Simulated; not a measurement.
**A two-dimensional sheet of Hf₂NO₂ of the M2XT2-hcp type: a line through an energy map**

How does the energy of a two-dimensional sheet of Hf₂NO₂ of the M2XT2-hcp type (5 atoms in the cell) vary with lattice constant a of the sheet (both vectors scaled alike), at thickness: height of O4 above O5, all heights scaled alike = 5.207 Å?

Program: an electronic-structure code. Level of theory: DFT PBE+D3(BJ), scalar-relativistic, plane waves, PAW. These are calculated values, not measurements.

20 further runs of the same task are left out: 20 set aside as unsound or not needed.

## Step 1: The structure to begin with

It takes space group P-3m1 (No. 164, trigonal). The conventional cell has a = 3.004 Å, b = 3.004 Å, c = 34.000 Å, α = 90.00°, β = 90.00°, γ = 120.00°. Around Hf (site symmetry 3m) lie 3 O at 2.07 Å and 3 N at 2.27 Å. N (site symmetry -3m) has 6 Hf at 2.27 Å as nearest neighbours. O (site symmetry 3m) has 3 Hf at 2.07 Å as nearest neighbours.

As a file:

```cif
data_structure
_symmetry_space_group_name_H-M 'P-3m1'
_symmetry_Int_Tables_number 164
_cell_length_a 3.0040
_cell_length_b 3.0040
_cell_length_c 34.0000
_cell_angle_alpha 90.000
_cell_angle_beta 90.000
_cell_angle_gamma 120.000
_cell_volume 265.71
loop_
_atom_site_label
_atom_site_type_symbol
_atom_site_symmetry_multiplicity
_atom_site_Wyckoff_symbol
_atom_site_fract_x
_atom_site_fract_y
_atom_site_fract_z
_atom_site_occupancy
Hf1 Hf 2 d 0.33333 0.66667 0.54327 1
N1 N 1 b 0.00000 0.00000 0.50000 1
O1 O 2 c 0.00000 0.00000 0.57657 1
```

This is the geometry of the first run shown, built on a cell relaxed beforehand with the same method.

## Step 2: Plan of the line

Atoms count from 1 in the order of the input.

The lattice constant and the thickness of a sheet are varied, nothing relaxed.

First coordinate, lattice constant a of the sheet (both vectors scaled alike): 7 values from 3.004 to 3.255 Å. Second coordinate, thickness: height of O4 above O5, all heights scaled alike: 7 values from 4.771 to 5.294 Å.

Nothing else is relaxed. Points are written as (first, second).

## Step 3: The run at (3.004 Å, 5.207 Å)

The sheet is isolated along c: the input cuts the Coulomb interaction between periodic copies.

The input, input.yaml:

```yaml
crystal:
  lattice:
    - [3.004, 0.0, 0.0]
    - [-1.502, 2.601540313, 0.0]
    - [0.0, 0.0, 34.0]
  atoms:
    - { symbol: Hf, position: [0.3333333333, 0.6666666667, 0.5432724319] }
    - { symbol: Hf, position: [0.6666666667, 0.3333333333, 0.4567275681] }
    - { symbol: "N", position: [0.0, 0.0, 0.5] }
    - { symbol: O, position: [0.0, 0.0, 0.5765735294] }
    - { symbol: O, position: [0.0, 0.0, 0.4234264706] }
  periodic: [true, true, false]
basis:
  ecutwfc: 420
kpoints:
  mp_grid: { grid: [15, 15, 1] }
hamiltonian:
  xc: pbe
  pseudopotentials: { kind: paw, paw: { folder: soft_1 } }
  dispersion: d3bj
scf:
  occupations: { method: gaussian, width: 0.1 }
output:
  forces: true
  stress: true
  eigenvalues: true
```

Launch:

```console
> dft run input.yaml --threads 1 --pin off --max-ram 3072MiB --backend cpu --events-out ev --progress --plain --runs-dir out
```

What it wrote, cut to the lines that bear on the results:

```text
Warning: RAYON_NUM_THREADS=1 ignored (pool sized by the plan → 1); use --threads N
[...]
Pseudopotentials: kind: paw
Pseudopotential: Hf, paw, valence charge 26, recommended cutoff 420 eV (normal), <dir>
Pseudopotential: N, paw, valence charge 5, recommended cutoff 420 eV (normal), <dir>
Pseudopotential: O, paw, valence charge 6, recommended cutoff 420 eV (normal), <dir>
Functional definition: PBE
[...]
Crystal: 5 atoms, lattice volume = 265.711 Å³
Basis set: ecut = 420 eV, 5045 PW (Γ), exchange–correlation on 48×48×480 points (8 copies of the dense FFT grid, shifted against one another)
Bands: 42, of which v1, the nominal top of the filled ones, is band 35 counted from 1 (34 counted from 0)
Symmetry: 12 space group operations
Space group: P-3m1 (ITA 164), of the structure as read, at distance tolerance 6.4e-5 Å
k-points: 27 of 225
[...]
SCF iter   1: F=—  HF=-32975.778403 eV  |F-HF|=—  |Δ(HF+E_count)|=         —  Δρ=8.21e-2  dr2=2.05e1  ethr=3.10e-3  ⟨swp⟩=10.0  Hψ=6725  notcnv=0  defer=18
[...]
SCF iter  10: F=-32970.379402 eV  HF=-32970.379402 eV  |F-HF|=1.90e-7  |Δ(HF+E_count)|=   7.24e-8  Δρ=3.78e-6  dr2=2.01e-8  ethr=1.45e-10  ⟨swp⟩=23.4  Hψ=11744  notcnv=0
[...]
SCF converged after 10 iterations
Free energy (F): -32970.379402 eV
[...]
E sigma→0 (E₀):  -32970.373722 eV
Entropy (-TS):   -0.011361 eV (-2.272 meV/atom)
Fermi energy:    -6.292731 eV
[...]
--- Forces (eV/Å), atoms counted from 1 ---
  atom   1  Hf    -0.00000000     0.00000000    -0.86643518
  atom   2  Hf    -0.00000000    -0.00000000     0.86643518
  atom   3  N      0.00000000     0.00000000     0.00000000
  atom   4  O      0.00000000     0.00000000     0.00229968
  atom   5  O      0.00000000    -0.00000000    -0.00229968
[...]
--- 2D stress c σ (N/m, compression-positive) ---
       18.764771       0.000000       0.000000
        0.000000      18.764771       0.000000
        0.000000       0.000000       0.000000
  P = ½ c Tr σ = 18.7648 N/m
--- Band table (eV; the first three rows and the last of 27) ---
[...]
  ° read free of the cell's end (the report's vacuum.weakly_bound_levels)
```

It took 23 s on 1 thread of Intel Xeon Platinum 8488C (Sapphire Rapids), shared host; peak memory 0.67 GiB.

This gives work function 6.29 eV.

## Step 4: Point (3.046 Å, 5.207 Å)

Edit input.yaml of step 3 so:

```diff
@@ -2,4 +2,4 @@
   lattice:
-    - [3.004, 0.0, 0.0]
-    - [-1.502, 2.601540313, 0.0]
+    - [3.046, 0.0, 0.0]
+    - [-1.523, 2.6379133799, 0.0]
     - [0.0, 0.0, 34.0]
```

Launch:

```console
> dft run input.yaml --threads 1 --pin off --max-ram 3072MiB --backend cpu --events-out ev --progress --plain --runs-dir out
```

What it wrote, cut to the lines that bear on the results:

```text
[...]
SCF converged after 10 iterations
Free energy (F): -32970.583223 eV
[...]
E sigma→0 (E₀):  -32970.577230 eV
Entropy (-TS):   -0.011987 eV (-2.397 meV/atom)
Fermi energy:    -6.310211 eV
[...]
--- Forces (eV/Å), atoms counted from 1 ---
  atom   1  Hf     0.00000000     0.00000000    -0.62314151
  atom   2  Hf    -0.00000000    -0.00000000     0.62314151
  atom   3  N     -0.00000000     0.00000000     0.00000000
  atom   4  O     -0.00000000     0.00000000    -0.33057475
  atom   5  O      0.00000000    -0.00000000     0.33057475
[...]
--- 2D stress c σ (N/m, compression-positive) ---
       11.080598       0.000000       0.000000
        0.000000      11.080598       0.000000
        0.000000       0.000000       0.000000
  P = ½ c Tr σ = 11.0806 N/m
--- Band table (eV; the first three rows and the last of 27) ---
[...]
  ° read free of the cell's end (the report's vacuum.weakly_bound_levels)
```

Wall time 18 s (1 thread of Intel Xeon Platinum 8488C (Sapphire Rapids), shared host); peak memory 0.68 GiB.

This gives work function 6.31 eV.

## Step 5: Grid point (3.088 Å, 5.207 Å)

Edit input.yaml of step 4 so:

```diff
@@ -2,4 +2,4 @@
   lattice:
-    - [3.046, 0.0, 0.0]
-    - [-1.523, 2.6379133799, 0.0]
+    - [3.088, 0.0, 0.0]
+    - [-1.544, 2.6742864469, 0.0]
     - [0.0, 0.0, 34.0]
```

Launch:

```console
> dft run input.yaml --threads 1 --pin off --max-ram 3072MiB --backend cpu --events-out ev --progress --plain --runs-dir out
```

What it wrote, cut to the lines that bear on the results:

```text
Warning: RAYON_NUM_THREADS=1 ignored (pool sized by the plan → 1); use --threads N
[...]
[... 5 set-up lines as earlier in the session ...]
[...]
Crystal: 5 atoms, lattice volume = 280.779 Å³
Basis set: ecut = 420 eV, 5453 PW (Γ), exchange–correlation on 48×48×480 points (8 copies of the dense FFT grid, shifted against one another)
Bands: 42, of which v1, the nominal top of the filled ones, is band 35 counted from 1 (34 counted from 0)
[... 1 set-up line as earlier in the session ...]
Space group: P-3m1 (ITA 164), of the structure as read, at distance tolerance 6.5e-5 Å
k-points: 27 of 225
[...]
SCF iter   1: F=—  HF=-32976.293715 eV  |F-HF|=—  |Δ(HF+E_count)|=         —  Δρ=8.05e-2  dr2=2.16e1  ethr=3.10e-3  ⟨swp⟩=10.4  Hψ=6532  notcnv=0  defer=13
[...]
SCF iter  11: F=-32970.688809 eV  HF=-32970.688808 eV  |F-HF|=1.99e-7  |Δ(HF+E_count)|=   4.00e-7  Δρ=3.25e-6  dr2=1.73e-8  ethr=1.45e-10  ⟨swp⟩=22.9  Hψ=8760  notcnv=0
[...]
SCF converged after 11 iterations
Free energy (F): -32970.688809 eV
[...]
E sigma→0 (E₀):  -32970.682473 eV
Entropy (-TS):   -0.012671 eV (-2.534 meV/atom)
Fermi energy:    -6.323126 eV
[...]
--- Forces (eV/Å), atoms counted from 1 ---
  atom   1  Hf     0.00000000     0.00000000    -0.40901992
  atom   2  Hf    -0.00000000    -0.00000000     0.40901992
  atom   3  N     -0.00000000     0.00000000     0.00000000
  atom   4  O     -0.00000000     0.00000000    -0.61868581
  atom   5  O      0.00000000    -0.00000000     0.61868581
[...]
--- 2D stress c σ (N/m, compression-positive) ---
        4.225654       0.000000       0.000000
        0.000000       4.225654       0.000000
        0.000000       0.000000       0.000000
  P = ½ c Tr σ = 4.2257 N/m
--- Band table (eV; the first three rows and the last of 27) ---
[...]
```

Wall time 20 s (1 thread of Intel Xeon Platinum 8488C (Sapphire Rapids), shared host); peak memory 0.68 GiB.

From the log: work function 6.32 eV.

## Step 6: Grid point (3.129 Å, 5.207 Å)

Edit input.yaml of step 5 so:

```diff
@@ -2,4 +2,4 @@
   lattice:
-    - [3.088, 0.0, 0.0]
-    - [-1.544, 2.6742864469, 0.0]
+    - [3.129, 0.0, 0.0]
+    - [-1.5645, 2.7097934885, 0.0]
     - [0.0, 0.0, 34.0]
```

Launch:

```console
> dft run input.yaml --threads 1 --pin off --max-ram 3072MiB --backend cpu --events-out ev --progress --plain --runs-dir out
```

What it wrote, cut to the lines that bear on the results:

```text
[...]
SCF converged after 11 iterations
Free energy (F): -32970.705090 eV
[...]
E sigma→0 (E₀):  -32970.698472 eV
Entropy (-TS):   -0.013236 eV (-2.647 meV/atom)
Fermi energy:    -6.332575 eV
[...]
--- Forces (eV/Å), atoms counted from 1 ---
  atom   1  Hf     0.00000000     0.00000000    -0.22547355
  atom   2  Hf    -0.00000000    -0.00000000     0.22547355
  atom   3  N      0.00000000     0.00000000     0.00000000
  atom   4  O     -0.00000000     0.00000000    -0.86108024
  atom   5  O      0.00000000    -0.00000000     0.86108024
[...]
--- 2D stress c σ (N/m, compression-positive) ---
       -1.735243       0.000000       0.000000
        0.000000      -1.735243       0.000000
        0.000000       0.000000       0.000000
  P = ½ c Tr σ = -1.7352 N/m
--- Band table (eV; the first three rows and the last of 27) ---
[...]
```

Run time: 19 s. Hardware: 1 thread of Intel Xeon Platinum 8488C (Sapphire Rapids), shared host; peak memory 0.67 GiB.

Read from this run: work function 6.33 eV.

## Step 7: Grid point (3.171 Å, 5.207 Å)

Edit input.yaml of step 6 so:

```diff
@@ -2,4 +2,4 @@
   lattice:
-    - [3.129, 0.0, 0.0]
-    - [-1.5645, 2.7097934885, 0.0]
+    - [3.171, 0.0, 0.0]
+    - [-1.5855, 2.7461665554, 0.0]
     - [0.0, 0.0, 34.0]
```

Launch:

```console
> dft run input.yaml --threads 1 --pin off --max-ram 3072MiB --backend cpu --events-out ev --progress --plain --runs-dir out
```

What it wrote, cut to the lines that bear on the results:

```text
[...]
SCF converged after 11 iterations
Free energy (F): -32970.640660 eV
[...]
E sigma→0 (E₀):  -32970.633836 eV
Entropy (-TS):   -0.013648 eV (-2.730 meV/atom)
Fermi energy:    -6.339276 eV
[...]
--- Forces (eV/Å), atoms counted from 1 ---
  atom   1  Hf    -0.00000000    -0.00000000    -0.06127686
  atom   2  Hf     0.00000000     0.00000000     0.06127686
  atom   3  N      0.00000000     0.00000000     0.00000000
  atom   4  O     -0.00000000    -0.00000000    -1.07307265
  atom   5  O     -0.00000000     0.00000000     1.07307265
[...]
--- 2D stress c σ (N/m, compression-positive) ---
       -7.159077       0.000000       0.000000
       -0.000000      -7.159077      -0.000000
        0.000000       0.000000       0.000000
  P = ½ c Tr σ = -7.1591 N/m
--- Band table (eV; the first three rows and the last of 27) ---
[...]
```

Wall time 21 s (1 thread of Intel Xeon Platinum 8488C (Sapphire Rapids), shared host); peak memory 0.7 GiB.

From the log: work function 6.34 eV.

## Step 8: Grid point (3.213 Å, 5.207 Å)

Edit input.yaml of step 7 so:

```diff
@@ -2,4 +2,4 @@
   lattice:
-    - [3.171, 0.0, 0.0]
-    - [-1.5855, 2.7461665554, 0.0]
+    - [3.213, 0.0, 0.0]
+    - [-1.6065, 2.7825396224, 0.0]
     - [0.0, 0.0, 34.0]
```

Launch:

```console
> dft run input.yaml --threads 1 --pin off --max-ram 3072MiB --backend cpu --events-out ev --progress --plain --runs-dir out
```

What it wrote, cut to the lines that bear on the results:

```text
Warning: RAYON_NUM_THREADS=1 ignored (pool sized by the plan → 1); use --threads N
[...]
[... 5 set-up lines as earlier in the session ...]
[...]
Crystal: 5 atoms, lattice volume = 303.970 Å³
Basis set: ecut = 420 eV, 6005 PW (Γ), exchange–correlation on 48×48×480 points (8 copies of the dense FFT grid, shifted against one another)
Bands: 42, of which v1, the nominal top of the filled ones, is band 35 counted from 1 (34 counted from 0)
[... 1 set-up line as earlier in the session ...]
Space group: P-3m1 (ITA 164), of the structure as read, at distance tolerance 6.7e-5 Å
k-points: 27 of 225
[...]
SCF iter   1: F=—  HF=-32976.480991 eV  |F-HF|=—  |Δ(HF+E_count)|=         —  Δρ=7.85e-2  dr2=2.35e1  ethr=3.10e-3  ⟨swp⟩=10.6  Hψ=6432  notcnv=0
[...]
SCF iter  11: F=-32970.501367 eV  HF=-32970.501367 eV  |F-HF|=2.74e-7  |Δ(HF+E_count)|=   7.57e-7  Δρ=3.44e-6  dr2=1.84e-8  ethr=1.45e-10  ⟨swp⟩=23.2  Hψ=9933  notcnv=0
[...]
SCF converged after 11 iterations
Free energy (F): -32970.501367 eV
[...]
E sigma→0 (E₀):  -32970.494414 eV
Entropy (-TS):   -0.013906 eV (-2.781 meV/atom)
Fermi energy:    -6.343526 eV
[...]
--- Forces (eV/Å), atoms counted from 1 ---
  atom   1  Hf     0.00000000     0.00000000     0.08107366
  atom   2  Hf     0.00000000    -0.00000000    -0.08107366
  atom   3  N      0.00000000     0.00000000     0.00000000
  atom   4  O     -0.00000000     0.00000000    -1.25174417
  atom   5  O      0.00000000    -0.00000000     1.25174417
[...]
--- 2D stress c σ (N/m, compression-positive) ---
      -11.954641       0.000000       0.000000
        0.000000     -11.954641       0.000000
        0.000000       0.000000       0.000000
  P = ½ c Tr σ = -11.9546 N/m
--- Band table (eV; the first three rows and the last of 27) ---
[...]
```

It took 20 s on 1 thread of Intel Xeon Platinum 8488C (Sapphire Rapids), shared host; peak memory 0.71 GiB.

This gives work function 6.34 eV.

## Step 9: The run at (3.255 Å, 5.207 Å)

Edit input.yaml of step 8 so:

```diff
@@ -2,4 +2,4 @@
   lattice:
-    - [3.213, 0.0, 0.0]
-    - [-1.6065, 2.7825396224, 0.0]
+    - [3.255, 0.0, 0.0]
+    - [-1.6275, 2.8189126893, 0.0]
     - [0.0, 0.0, 34.0]
```

Launch:

```console
> dft run input.yaml --threads 1 --pin off --max-ram 3072MiB --backend cpu --events-out ev --progress --plain --runs-dir out
```

What it wrote, cut to the lines that bear on the results:

```text
Warning: RAYON_NUM_THREADS=1 ignored (pool sized by the plan → 1); use --threads N
[...]
[... 5 set-up lines as earlier in the session ...]
[...]
Crystal: 5 atoms, lattice volume = 311.969 Å³
Basis set: ecut = 420 eV, 6233 PW (Γ), exchange–correlation on 48×48×480 points (8 copies of the dense FFT grid, shifted against one another)
Bands: 42, of which v1, the nominal top of the filled ones, is band 35 counted from 1 (34 counted from 0)
[... 1 set-up line as earlier in the session ...]
Space group: P-3m1 (ITA 164), of the structure as read, at distance tolerance 6.8e-5 Å
k-points: 27 of 225
[...]
SCF iter   1: F=—  HF=-32976.415350 eV  |F-HF|=—  |Δ(HF+E_count)|=         —  Δρ=7.80e-2  dr2=2.42e1  ethr=3.10e-3  ⟨swp⟩=10.5  Hψ=6230  notcnv=0
[...]
SCF iter  11: F=-32970.294057 eV  HF=-32970.294056 eV  |F-HF|=2.79e-7  |Δ(HF+E_count)|=   7.44e-7  Δρ=3.06e-6  dr2=1.40e-8  ethr=1.00e-12  ⟨swp⟩=12.9  Hψ=16338  notcnv=0
[...]
SCF converged after 11 iterations
Free energy (F): -32970.294057 eV
[...]
E sigma→0 (E₀):  -32970.287023 eV
Entropy (-TS):   -0.014068 eV (-2.814 meV/atom)
Fermi energy:    -6.345835 eV
[...]
--- Forces (eV/Å), atoms counted from 1 ---
  atom   1  Hf     0.00000000     0.00000000     0.20363638
  atom   2  Hf     0.00000000    -0.00000000    -0.20363638
  atom   3  N     -0.00000000     0.00000000     0.00000000
  atom   4  O     -0.00000000     0.00000000    -1.40038394
  atom   5  O      0.00000000    -0.00000000     1.40038394
[...]
--- 2D stress c σ (N/m, compression-positive) ---
      -16.178667       0.000000       0.000000
        0.000000     -16.178667       0.000000
        0.000000       0.000000       0.000000
  P = ½ c Tr σ = -16.1787 N/m
--- Band table (eV; the first three rows and the last of 27) ---
[...]
```

Run time: 23 s. Hardware: 1 thread of Intel Xeon Platinum 8488C (Sapphire Rapids), shared host; peak memory 0.7 GiB.

Read from this run: work function 6.35 eV.

## Step 10: Variant: basis.precision f64, eigensolver.kind davidson

Edit input.yaml of step 9 so:

```diff
@@ -14,2 +14,3 @@
   ecutwfc: 420
+  precision: f64
 kpoints:
@@ -22,5 +23,6 @@
   occupations: { method: gaussian, width: 0.1 }
+  eigensolver: { kind: davidson }
 output:
   forces: true
+  eigenvalues: true
   stress: true
-  eigenvalues: true
```

Launch:

```console
> dft run input.yaml --threads 1 --pin off --max-ram 3072MiB --backend cpu --events-out ev --progress --plain --runs-dir out
```

What it wrote, cut to the lines that bear on the results:

```text
Warning: RAYON_NUM_THREADS=1 ignored (pool sized by the plan → 1); use --threads N
[...]
[... 5 set-up lines as earlier in the session ...]
[...]
Crystal: 5 atoms, lattice volume = 311.969 Å³
Basis set: ecut = 420 eV, 6233 PW (Γ), exchange–correlation on 48×48×480 points (8 copies of the dense FFT grid, shifted against one another)
Bands: 42, of which v1, the nominal top of the filled ones, is band 35 counted from 1 (34 counted from 0)
[... 2 set-up lines as earlier in the session ...]
k-points: 27 of 225
[...]
SCF iter   1: F=—  HF=-32976.322000 eV  |F-HF|=—  |Δ(HF+E_count)|=         —  Δρ=7.92e-2  dr2=2.50e1  ethr=3.66e-2  ⟨swp⟩=2.0  Hψ=5082  notcnv=0
[...]
SCF iter  11: F=-32970.294057 eV  HF=-32970.294056 eV  |F-HF|=1.13e-7  |Δ(HF+E_count)|=   9.48e-7  Δρ=5.65e-6  dr2=9.97e-8  ethr=5.34e-10  ⟨swp⟩=4.1  Hψ=2934  notcnv=0
[...]
SCF converged after 11 iterations
Free energy (F): -32970.294057 eV
[...]
E sigma→0 (E₀):  -32970.287023 eV
Entropy (-TS):   -0.014068 eV (-2.814 meV/atom)
Fermi energy:    -6.345876 eV
[...]
--- Forces (eV/Å), atoms counted from 1 ---
  atom   1  Hf    -0.00000000     0.00000000     0.20370884
  atom   2  Hf    -0.00000000    -0.00000000    -0.20370884
  atom   3  N      0.00000000     0.00000000     0.00000000
  atom   4  O      0.00000000     0.00000000    -1.40045175
  atom   5  O     -0.00000000    -0.00000000     1.40045175
[...]
--- 2D stress c σ (N/m, compression-positive) ---
      -16.178139       0.000000       0.000000
        0.000000     -16.178139       0.000000
        0.000000       0.000000       0.000000
  P = ½ c Tr σ = -16.1781 N/m
--- Band table (eV; the first three rows and the last of 27) ---
[...]
```

Wall time 34 s (1 thread of Intel Xeon Platinum 8488C (Sapphire Rapids), shared host); peak memory 0.69 GiB.

```tsv
run	ending	energy change	gap (eV)	force (eV/Å)	cycles	time
step 9	converged	0	0.00	1.40	11	23 s
variant	converged	0.0 meV/atom	0.00	1.40	11	34 s
```

Energy and cycle count are those of the reference, so the change (arithmetic precision and solver) left the result and the number of cycles as they were. Cost: 34 s against 23 s.

## Step 11: What came out

```
lattice constant a of the sheet (both vectors scaled alike) (Å)  step  energy (meV/atom)  slope (meV/atom per Å)  work function of the top face (eV)
                                                          3.004     3                 65                   −1219                               6.293
                                                          3.046     4                 24                    −730                               6.310
                                                          3.088     5                3.3                    −282                               6.323
                                                          3.129     6                  0                     117                               6.333
                                                          3.171     7                 13                     491                               6.339
                                                          3.213     8                 41                     830                               6.343
                                                          3.255     9                 82                    1139                               6.346
```

Energies count from the lowest point of the line. Slopes come from the forces (and the stress, where the cell changes), not from differences of energies.

```tsv
run	outcome
step 10, run with basis.precision f64, eigensolver.kind davidson (against step 9)	0.0 meV/atom
```

What this shows: Along the line the energy is lowest at 3.129 Å. A fit to energies and slopes at the lowest point and its two neighbours puts the minimum at 3.1166 Å, with a curvature of about 9600 meV/atom per Å². The highest point computed, at 3.255 Å, lies 82 meV/atom above the lowest. This is one cut through a surface in two coordinates; the map's lowest point lies off it. The runs treat Hf without spin-orbit coupling. The final runs have no spin polarisation, so no magnetic state was tried and one may lie lower.
